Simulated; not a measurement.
Debugging an atomisation energy of CH4FSSn, SMILES [CH3][Sn]([F])[SH] (unnamed code through its Python package).

The script, `ch4fssn_tae.py`:
```python
from collections import Counter
import logging
import sys

import dft
from ase import Atoms

logging.basicConfig(stream=sys.stdout, format="%(levelname)s:%(name)s:%(message)s")
logger = logging.getLogger("ch4fssn")
logger.setLevel(logging.INFO)


def energy_of(molecule, charge=0, unpaired=0):
    calc = (
        molecule.calculation()
        .basis(gaussian="def2-SVPD")
        .functional("HF")
    )
    if charge:
        calc = calc.charge(charge)
    if unpaired:
        calc = calc.spin("collinear", total=unpaired)
    return calc.run(outdir="tmp", threads=1, backend="cpu").report["free_energy_ev"]

atoms = Atoms(["C", "Sn", "F", "S", "H", "H", "H", "H"], positions=[
    (0.6101, 1.124, -0.6293),
    (-0.7283, -0.1058, 0.5078),
    (-0.183, -0.0913, 2.3507),
    (-0.5278, -2.3428, -0.3622),
    (0.5117, 2.1963, -0.2619),
    (0.2357, 1.1776, -1.7029),
    (1.6316, 0.7998, -0.5682),
    (-1.4578, -2.8149, 0.6101),
])
molecule = dft.Crystal.molecule_from_ase(atoms)

unpaired = {"C": 2, "Sn": 2, "F": 1, "S": 2, "H": 1}
counts = Counter(site.symbol for site in molecule.cartesian_sites)
atom_energy = {s: energy_of(dft.Crystal.molecule().atom(s, (0, 0, 0)), 0, unpaired[s]) for s in counts}
whole = energy_of(molecule, 0, 1)
for s, e in atom_energy.items():
    logger.info(f"{s:2s} x{counts[s]}  {e:14.5f} eV")
logger.info(f"CH4FSSn: {whole:.5f} eV")
split = sum(counts[s] * e for s, e in atom_energy.items()) - whole
logger.info(f"atomisation energy (no zero-point term): {split:.3f} eV, {split / sum(counts.values()):.3f} eV an atom")
```

```console
$ python ch4fssn_tae.py
Traceback (most recent call last):
  File "ch4fssn_tae.py", line 39, in <module>
    atom_energy = {s: energy_of(dft.Crystal.molecule().atom(s, (0, 0, 0)), 0, unpaired[s]) for s in counts}
                      ~~~~~~~~~^^^^^^^^^^^^^^^^^^^^^^^^^^^^^^^^^^^^^^^^^^^^^^^^^^^^^^^^^^^^^^
  File "ch4fssn_tae.py", line 23, in energy_of
    return calc.run(outdir="tmp", threads=1, backend="cpu").report["free_energy_ev"]
           ~~~~~~~~^^^^^^^^^^^^^^^^^^^^^^^^^^^^^^^^^^^^^^^^
TypeError: Calculation.run() got an unexpected keyword argument 'outdir'
$ echo $?
1
```

What is wrong, and how is it mended?

The fault: run() has no such keyword. The change:

```diff
--- before
+++ after
@@ -22,3 +22,3 @@
         calc = calc.spin("collinear", total=unpaired)
-    return calc.run(outdir="tmp", threads=1, backend="cpu").report["free_energy_ev"]
+    return calc.run(threads=1, backend="cpu").report["free_energy_ev"]
```

The mended script runs so:

Output of `python ch4fssn_tae.py`:
```text
INFO:ch4fssn:C  x1     -1024.40679 eV
INFO:ch4fssn:Sn x1     -5805.18161 eV
INFO:ch4fssn:F  x1     -2701.80749 eV
INFO:ch4fssn:S  x1    -10813.02816 eV
INFO:ch4fssn:H  x4       -13.58606 eV
INFO:ch4fssn:CH4FSSn: -20417.39634 eV
INFO:ch4fssn:atomisation energy (no zero-point term): 18.628 eV, 2.329 eV an atom
```

Reading the output:
- Total energies depend on the basis set; only differences at equal settings carry meaning.
- The geometry is a force-field or estimated start, not a minimum of this method, and the basis set is short of its limit. All parts are taken at fixed geometry, without zero-point energy.
- def2 sets replace the cores of elements past krypton by effective core potentials.
- The run takes the species as open-shell (spin multiplicity 2), which needn't be its ground state.
- Hartree-Fock leaves correlation out, so bond, atomisation and ionisation energies come out well too low.
- The spin-orbit lowering of heavy atoms is left out.
- Timing: 4.8 s on 1 thread of Arm Neoverse V2, on a shared host, peak memory 0.46 GiB.
